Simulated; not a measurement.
# ZrCoCl3: a trial structure relaxed, part 3 of 3

Aim: relax ZrCoCl3 from this start, tetragonal perovskite type (P4mm, No. 99), and see where it ends.

DFT PBE, scalar-relativistic, plane waves, PAW.

## Step 4: The relaxation

input.yaml reads:

```yaml
crystal:
  lattice:
    - [4.5322535338, 0.0, 0.0]
    - [0.0, 4.5322535338, 0.0]
    - [0.0, 0.0, 5.7407636279]
  atoms:
    - { symbol: Zr, position: [0.0, 0.0, 0.1781971344], spin: -1.2 }
    - { symbol: Co, position: [0.5, 0.5, 0.5315087544], spin: 1.92 }
    - { symbol: Cl, position: [0.5, 0.5, 0.9312082424] }
    - { symbol: Cl, position: [0.0, 0.5, 0.4095429344] }
    - { symbol: Cl, position: [0.5, 0.0, 0.4095429344] }
basis:
  ecutwfc: 420
kpoints:
  mp_grid: { grid: [8, 8, 6] }
hamiltonian:
  xc: pbe
scf:
  occupations: { method: gaussian, width: 0.01 }
output:
  forces: true
  stress: true
  eigenvalues: true
  populations: true
magnetization:
  spin_polarized: true
relax:
  adjacent_minimum: "off"
  f_tol: 0.01
  max_steps: 80
  cell: { stress_tol: 0.05 }
```

Run with:

```sh
$ dft run input.yaml --threads 1 --pin off --max-ram 2560MiB --backend cpu --events-out ev --progress --plain --runs-dir out
```

The program printed:

```text
Warning: RAYON_NUM_THREADS=1 ignored (pool sized by the plan → 1); use --threads N
Engine: dft, aarch64-unknown-linux-gnu
Pseudopotentials: kind: paw
Pseudopotential: Zr, paw, valence charge 12, recommended cutoff 420 eV (normal), Zr.paw
Pseudopotential: Co, paw, valence charge 17, recommended cutoff 420 eV (normal), Co.paw
Pseudopotential: Cl, paw, valence charge 7, recommended cutoff 420 eV (normal), Cl.paw
Functional definition: PBE
  parameter kappa = 0.804
  parameter beta = 0.06672455060314922
  exchange = pbe_x(kappa = kappa, mu = beta*pi^2/3)
  correlation = pbe_c(beta = beta)
Crystal: 5 atoms, lattice volume = 117.923 Å³
Basis set: ecut = 420 eV, 2323 PW (Γ), exchange–correlation on 64×64×80 points (8 copies of the dense FFT grid, shifted against one another)
Bands: 32, of which v1, the nominal top of the filled ones, is band 25 counted from 1 (24 counted from 0)
Symmetry: 8 space group operations
Space group: P4mm (ITA 99), of the structure as read, at distance tolerance 4.9e-5 Å
Magnetic group: BNS 99.163 (UNI 823), of the structure as read, at distance tolerance 4.9e-5 Å
k-points: 60 of 384 (time reversal used)
Non-local potential: Zr, projectors of the file, l = 0: 3, l = 1: 2, l = 2: 2, l = 3: 2
Non-local potential: Co, projectors of the file, l = 0: 3, l = 1: 2, l = 2: 3, l = 3: 1
Non-local potential: Cl, projectors of the file, l = 0: 2, l = 1: 2, l = 2: 2
PAW form: soft (Blöchl's): semilocal exchange-correlation on the pseudo side does not see the compensation charge
PAW one-centre angular grid: Zr, 590 points (default); XC on 64 Gauss nodes
PAW one-centre angular grid: Co, 590 points (default); XC on 64 Gauss nodes
PAW one-centre angular grid: Cl, 110 points (default); XC on 64 Gauss nodes
Initial density: superposition of atomic densities (chi_scale 0.1, normalization cell, long waves kept (reshape's long-wave potential 0.02 eV rms))
Starting moments: Σ|m| = 3.12 μB on 2 of 5 sites
Initial wavefunctions: pseudopotential atomic-orbital guess
Functional: x = pbe(κ = 0.804, μ = 0.2195149727645171), c = pbe(β = 0.06672455060314922)
SCF iter   1: F=—  HF=-12549.898367 eV  |F-HF|=—  |Δ(HF+E_count)|=         —  Δρ=9.05e-2 (↑7.38e-2 ↓9.05e-2)  dr2=2.92e1  dr2_m=2.64e-1  M=0.206 μB ∫|m|=3.225 μB  β_m=0.30  ethr=3.10e-3  ⟨swp⟩=6.7  Hψ=15423  notcnv=0
Mixer restart at iter 1: flushing history
preconditioner: auto → Kerker (q_TF=auto, 2.365 Å⁻¹)  [metal: Δε(μ)=0.009 eV  Ē_g=7.216 eV  σ=0.010 eV  W_gap=0.41  n_scr=28 (ndim 8)  ℏωp=19.9 eV  f_vac=0.064  D(μ)=5.38/eV (n_scr^D=40)]
spin=Collinear: Kerker preconditioning applied to the charge; magnetization (m = ρ↑ − ρ↓) channel mixes plain (no charge-response kernel on spin).
SCF iter   2: F=—  HF=-12550.652255 eV  |F-HF|=—  |Δ(HF+E_count)|=   7.54e-1  Δρ=3.48e-2 (↑2.36e-2 ↓3.48e-2)  dr2=5.80e0  dr2_m=1.76e-1  M=0.274 μB ∫|m|=3.647 μB  β_m=0.36  ethr=3.10e-3  ⟨swp⟩=3.0  Hψ=9551  notcnv=0  defer=178
SCF iter   3: F=—  HF=-12550.501592 eV  |F-HF|=—  |Δ(HF+E_count)|=   1.51e-1  Δρ=2.23e-2 (↑1.26e-2 ↓2.23e-2)  dr2=2.03e0  dr2_m=8.36e-2  M=0.000 μB ∫|m|=3.825 μB  β_m=0.50  ethr=3.10e-3  ⟨swp⟩=3.1  Hψ=7372  notcnv=0  defer=154
SCF iter   4: F=—  HF=-12550.363857 eV  |F-HF|=—  |Δ(HF+E_count)|=   1.38e-1  Δρ=9.43e-3 (↑8.97e-3 ↓9.43e-3)  dr2=2.69e-1  dr2_m=5.03e-3  M=-0.000 μB ∫|m|=3.938 μB  β_m=0.75  ethr=3.10e-3  ⟨swp⟩=3.4  Hψ=7627  notcnv=0  defer=149
SCF iter   5: F=—  HF=-12550.419108 eV  |F-HF|=—  |Δ(HF+E_count)|=         —  Δρ=5.30e-3 (↑3.15e-3 ↓5.30e-3)  dr2=7.17e-2  dr2_m=3.40e-3  M=-0.000 μB ∫|m|=3.985 μB  β_m=0.75  ethr=5.37e-4  ⟨swp⟩=2.0  Hψ=8500  notcnv=0  defer=146
Mixer restart at iter 5: flushing history
SCF iter   6: F=—  HF=-12550.428800 eV  |F-HF|=—  |Δ(HF+E_count)|=   9.69e-3  Δρ=4.44e-3 (↑4.44e-3 ↓3.88e-3)  dr2=6.86e-2  dr2_m=3.05e-4  M=-0.000 μB ∫|m|=3.966 μB  β_m=0.62  ethr=1.43e-4  ⟨swp⟩=2.4  Hψ=7592  notcnv=0  defer=146
SCF iter   7: F=—  HF=-12550.420409 eV  |F-HF|=—  |Δ(HF+E_count)|=   8.39e-3  Δρ=2.34e-3 (↑1.46e-3 ↓2.34e-3)  dr2=2.14e-2  dr2_m=4.38e-4  M=-0.000 μB ∫|m|=3.995 μB  β_m=0.70  ethr=1.37e-4  ⟨swp⟩=2.4  Hψ=6796  notcnv=0  defer=146
SCF iter   8: F=—  HF=-12550.422027 eV  |F-HF|=—  |Δ(HF+E_count)|=   1.62e-3  Δρ=5.84e-4 (↑4.81e-4 ↓5.84e-4)  dr2=4.72e-3  dr2_m=3.98e-5  M=-0.000 μB ∫|m|=3.996 μB  β_m=0.83  ethr=4.29e-5  ⟨swp⟩=2.0  Hψ=5135  notcnv=0  defer=146
SCF iter   9: F=—  HF=-12550.423119 eV  |F-HF|=—  |Δ(HF+E_count)|=   1.09e-3  Δρ=1.95e-4 (↑1.83e-4 ↓1.95e-4)  dr2=3.67e-4  dr2_m=1.07e-6  M=-0.000 μB ∫|m|=4.001 μB  β_m=0.92  ethr=9.43e-6  ⟨swp⟩=3.0  Hψ=6311  notcnv=0  defer=146
SCF iter  10: F=—  HF=-12550.423288 eV  |F-HF|=—  |Δ(HF+E_count)|=   1.69e-4  Δρ=6.73e-5 (↑6.73e-5 ↓6.60e-5)  dr2=3.37e-5  dr2_m=1.26e-7  M=-0.000 μB ∫|m|=4.001 μB  β_m=0.96  ethr=7.34e-7  ⟨swp⟩=2.2  Hψ=6220  notcnv=0  defer=146
SCF iter  11: F=—  HF=-12550.423169 eV  |F-HF|=—  |Δ(HF+E_count)|=   1.19e-4  Δρ=8.41e-5 (↑3.58e-5 ↓8.41e-5)  dr2=1.47e-5  dr2_m=7.23e-7  M=-0.000 μB ∫|m|=3.999 μB  β_m=0.98  ethr=6.74e-8  ⟨swp⟩=2.0  Hψ=6254  notcnv=0  defer=146
SCF iter  12: F=—  HF=-12550.423171 eV  |F-HF|=—  |Δ(HF+E_count)|=   1.67e-6  Δρ=5.15e-5 (↑3.93e-5 ↓5.15e-5)  dr2=7.85e-6  dr2_m=5.86e-8  M=-0.000 μB ∫|m|=3.999 μB  β_m=0.99  ethr=2.94e-8  ⟨swp⟩=1.3  Hψ=3879  notcnv=0  defer=146
SCF iter  13: F=—  HF=-12550.423170 eV  |F-HF|=—  |Δ(HF+E_count)|=   1.09e-6  Δρ=2.12e-5 (↑4.04e-6 ↓2.12e-5)  dr2=7.37e-7  dr2_m=1.06e-7  M=-0.000 μB ∫|m|=4.000 μB  β_m=0.99  ethr=1.57e-8  ⟨swp⟩=2.0  Hψ=4431  notcnv=0  defer=146
SCF iter  14: F=—  HF=-12550.423170 eV  |F-HF|=—  |Δ(HF+E_count)|=   8.39e-8  Δρ=1.15e-5 (↑5.11e-6 ↓1.15e-5)  dr2=3.20e-7  dr2_m=1.24e-8  M=-0.000 μB ∫|m|=4.000 μB  β_m=1.00  ethr=1.47e-9  ⟨swp⟩=1.4  Hψ=3957  notcnv=0  defer=146
SCF iter  15: F=—  HF=-12550.423170 eV  |F-HF|=—  |Δ(HF+E_count)|=   9.35e-9  Δρ=1.37e-6 (↑1.10e-6 ↓1.37e-6)  dr2=1.28e-8  dr2_m=6.81e-11  M=-0.000 μB ∫|m|=4.000 μB  β_m=1.00  ethr=6.40e-10  ⟨swp⟩=2.0  Hψ=4497  notcnv=0  defer=146
SCF iter  16: F=-12550.423170 eV  HF=-12550.423170 eV  |F-HF|=7.64e-11  |Δ(HF+E_count)|=  1.44e-10  Δρ=6.21e-7 (↑5.26e-7 ↓6.21e-7)  dr2=2.25e-9  dr2_m=1.30e-11  M=-0.000 μB ∫|m|=4.000 μB  ethr=2.56e-11  ⟨swp⟩=9.6  Hψ=14631  notcnv=0
SCF 1 converged in 16 iterations: F = -12550.423170 eV  dr2 = 2.25e-9
relax step   1: F+E_penalty+E_count = -12550.42316965 eV  Δ(F+E_penalty+E_count) = +0.000e0 eV  max|allowed force component| = 5.345e-2 eV/Å  Δτ_max = 0.0000 Å  P = -0.011 GPa  Ω = 117.923 Å³  (16 SCF iters, dr2 threshold 1.00e-7 eV, accepted)
[... 15 lines left out ...]
relax step   2: F+E_penalty+E_count = -12550.42326181 eV  Δ(F+E_penalty+E_count) = -9.216e-5 eV  max|allowed force component| = 4.347e-2 eV/Å  Δτ_max = 0.0206 Å  P = -0.017 GPa  Ω = 117.191 Å³  energy of the carried Pulay correction = +1.207e-4 eV  (7 SCF iters, dr2 threshold 1.79e-7 eV, rejected (line search))
[... 18 lines left out ...]
relax step   3: F+E_penalty+E_count = -12550.42362620 eV  Δ(F+E_penalty+E_count) = -4.565e-4 eV  max|allowed force component| = 2.585e-2 eV/Å  Δτ_max = 0.0101 Å  P = -0.024 GPa  Ω = 117.573 Å³  energy of the carried Pulay correction = +5.764e-5 eV  (13 SCF iters, accepted)
[... 14 lines left out ...]
relax step   4: F+E_penalty+E_count = -12550.42374227 eV  Δ(F+E_penalty+E_count) = -1.161e-4 eV  max|allowed force component| = 9.661e-3 eV/Å  Δτ_max = 0.0057 Å  P = -0.033 GPa  Ω = 117.543 Å³  energy of the carried Pulay correction = +6.254e-5 eV  (9 SCF iters, dr2 threshold 4.18e-8 eV, accepted)
[... 12 lines left out ...]
relax step   5: F+E_penalty+E_count = -12550.42368085 eV  Δ(F+E_penalty+E_count) = +6.143e-5 eV  max|allowed force component| = 9.648e-3 eV/Å  Δτ_max = 0.0000 Å  P = -0.033 GPa  Ω = 117.543 Å³  stress off target by 4.98e-2 GPa  SCF on the basis re-selected at this cell (its energy is not comparable with the rows above)  (6 SCF iters)
basis re-selected at this cell: Δ(F+E_penalty+E_count) = +6.143e-5 eV, ΔP = -0.000 GPa vs the last step (what re-selecting the basis moved, of the pressure what is left beyond the Pulay correction that the steps carried, after the strain that the cell walked since its last selection, with what the two solves' SCF thresholds leave and, on support functions, any second-order correction that the steps lacked; it is no measure of the basis error at this ecutwfc). This SCF's stress stands 4.98e-2 GPa from its target on what of the cell is left free (relax.cell.stress_tol is 5.00e-2 GPa) and its largest allowed force component is 9.65e-3 eV/Å (relax.f_tol is 1.00e-2 eV/Å): within both
SCF converged after 6 iterations
Magnetization: -0.0000 μB (25.0000 up, 25.0000 down)
Absolute magnetization: 4.0021 μB (∫|ρ↑−ρ↓|, with the PAW one-centre terms)
Spin contamination: 1.9392 ħ² per cell (⟨S²⟩ above its minimum at these occupations)
Per-site moments (μB) at R_I (Å): [(-1.09160914282391, 1.085379384911227), (1.7469979038382257, 0.9480576455636616), (0.03288485426187444, 0.9480576455636616), (0.04284058383776345, 0.9768762791354612), (0.042840583837763534, 0.9768762791354612)]
Free energy (F): -12550.423681 eV
Harris-Foulkes:  -12550.423681 eV  (|F-HF|=7.28e-12)
Internal energy: -12550.423681 eV  (E = F + TS)
E sigma→0 (E₀):  -12550.423681 eV
Entropy (-TS):   -0.000000 eV (-0.000 meV/atom)
Fermi energy:    8.212070 eV
--- Per-component energies (eV) ---
  E_band       = -621.430985
  E_kinetic    = 1266.879766
  E_local      = -6596.831330  (includes V_loc(G=0)·N_el)
  E_nonlocal   = 640.674675
  E_hartree    = 2701.049833
  E_xc         = -637.392565
  E_vxc        = -756.135375  (∫ρ·V_xc dr)
  E_paw        = -6458.581809  (= ΣΔE_a)
  E_vpaw       = -578.118938  (= ΣTr[D̂ρ^β])
  E_aug_tail   = 0.000376  (compensation charges beyond the density's cutoff)
  E_ewald      = -3466.222626
  E_smearing   = -0.000000  (= −TS)
  E_closure    = -0.000000  (closes the sum)
  Σ components = -12550.423681   (vs F -12550.423681, Δ=0.00e0)
--- Forces (eV/Å), atoms counted from 1 ---
  atom   1  Zr    -0.00000000     0.00000000     0.00964757
  atom   2  Co     0.00000000     0.00000000    -0.00247483
  atom   3  Cl     0.00000000    -0.00000000     0.00162011
  atom   4  Cl     0.00000000    -0.00000000    -0.00439809
  atom   5  Cl    -0.00000000     0.00000000    -0.00439809
  max |Σ_I F_I| component: 3.34e-6 eV/Å
--- Stress (GPa, compression-positive) ---
       -0.024164      -0.000000      -0.000000
       -0.000000      -0.024164       0.000000
        0.000000       0.000000      -0.049763
  P = ⅓ Tr σ = -0.0327 GPa (-0.327 kbar)
--- Band table (eV; the first three rows and the last of 120) ---
  k-point 0 ↑: bands = ["-87.3033", "-50.6681", "-50.6553", "-50.6553", "-41.6454", "-19.6627", "-19.6627", "-19.5645", "-10.3202", "-9.3304", "-8.2760", "0.5014", "0.5014", "0.8196", "2.0558", "2.9067", "2.9067", "3.2277", "3.6364", "3.6364", "6.1609", "6.2397", "6.4742", "6.9416", "6.9416", "8.5324", "8.9643", "9.1018", "9.8430", "10.2252", "10.4355", "10.4355"]
[... 3 lines left out ...]
--- Relaxed structure (4 steps of the walk, 3 accepted, 1 SCFs on fresh bases) ---
  F+E_penalty+E_count = -12550.42368085 eV   max|allowed force component| = 9.648e-3 eV/Å   (the final SCF, on the basis selected at the relaxed cell)
  cell:  # Å, volume = 117.5428 Å³
    - [4.531226610685502, -1.1125051068558136e-35, -3.5600163419386035e-34]
    - [-1.1125051068558136e-35, 4.531226610685502, 0.0]
    - [-4.509282673203737e-34, 0.0, 5.724856997057208]
  atoms:
    - { symbol: Zr, position: [-4.674325747725141e-35, 2.4129176200631386e-86, 0.17655862139218392] }
    - { symbol: Co, position: [0.5, 0.5, 0.5307070691838037] }
    - { symbol: Cl, position: [0.5, 0.5, 0.9321706456861057] }
    - { symbol: Cl, position: [-4.674325747725142e-35, 0.5, 0.4102818318689534] }
    - { symbol: Cl, position: [0.5, 1.0024441726808437e-70, 0.4102818318689534] }
--- Löwdin populations: 5 sites ---
  site symbol       q [e]    m [muB]
     0     Zr     11.2968    -1.9645
     1     Co     16.4164     1.7961
     2     Cl      7.4892     0.0631
     3     Cl      7.2158     0.0807
     4     Cl      7.2158     0.0807
  spilling = 0.007321 (of n_electrons = 50.000000)
```

Run time: 4.6 min. Hardware: 1 thread of Arm Neoverse V2, shared host; peak memory 0.62 GiB.

The steps of the relaxation:

| step | energy from step 1 (eV/cell) | largest force component (eV/Å) | pressure (GPa) | volume (Å³) |
| --- | --- | --- | --- | --- |
| 1 | 0.0000 | 0.0534 | -0.01 | 117.92 |
| 2 | -0.0001 | 0.0435 | -0.02 | 117.19 |
| 3 | -0.0005 | 0.0259 | -0.02 | 117.57 |
| 4 | -0.0006 | 0.0097 | -0.03 | 117.54 |
| 5 | -0.0005 | 0.0096 | -0.03 | 117.54 |

Step 1 is the start. Step 5 repeats the geometry before it on a plane-wave basis chosen anew for that cell, so its energy need not be comparable with the rows above. Step 2 was tried and not accepted.

|  | before | after | change |
| --- | --- | --- | --- |
| a (Å) | 4.532 | 4.531 | 0.0 % |
| b (Å) | 4.532 | 4.531 | 0.0 % |
| c (Å) | 5.741 | 5.725 | -0.3 % |
| volume (Å³/atom) | 23.58 | 23.51 | -0.3 % |
| shortest distance (Å) | 2.295 | 2.298 | +0.2 % |
| space group (0.01 Å) | P4mm | P4mm | same |

Forces and stress were held to the start's 8 operations: a distortion of lower symmetry was not tested.

Per atom:

```
atom  moment in the atom's sphere (μB)  Löwdin electrons
 Zr1                             -1.09             11.30
 Co2                              1.75             16.42
 Cl3                              0.03              7.49
 Cl4                              0.04              7.22
 Cl5                              0.04              7.22
```

The Löwdin counts miss 0.37 of the 50 electrons, which the atomic orbitals do not span, so they are no charges.

## Step 5: Results

What follows sums up all 3 parts. Changes of volume or cell count from the first structure of part 1.

Formation energies count from the elements, computed with the same settings in runs not shown here.

| quantity | value |
| --- | --- |
| cell | a = 4.531 Å, b = 4.531 Å, c = 5.725 Å, α = 90.00°, β = 90.00°, γ = 90.00° |
| space group | P4mm (No. 99) |
| volume | 23.51 Å³/atom |
| gap on the mesh | 0.06 eV |
| formation energy from the elements | -0.421 eV/atom |
| largest moment | 1.75 μB |

What this shows: The space group stayed P4mm, and from the first guess the volume went from 17.87 to 23.51 Å³/atom. With -0.42 eV/atom it lies under the elements, which doesn't yet make it stable against other compounds of them. Without a U such compounds often come out metallic though many are antiferromagnetic insulators.
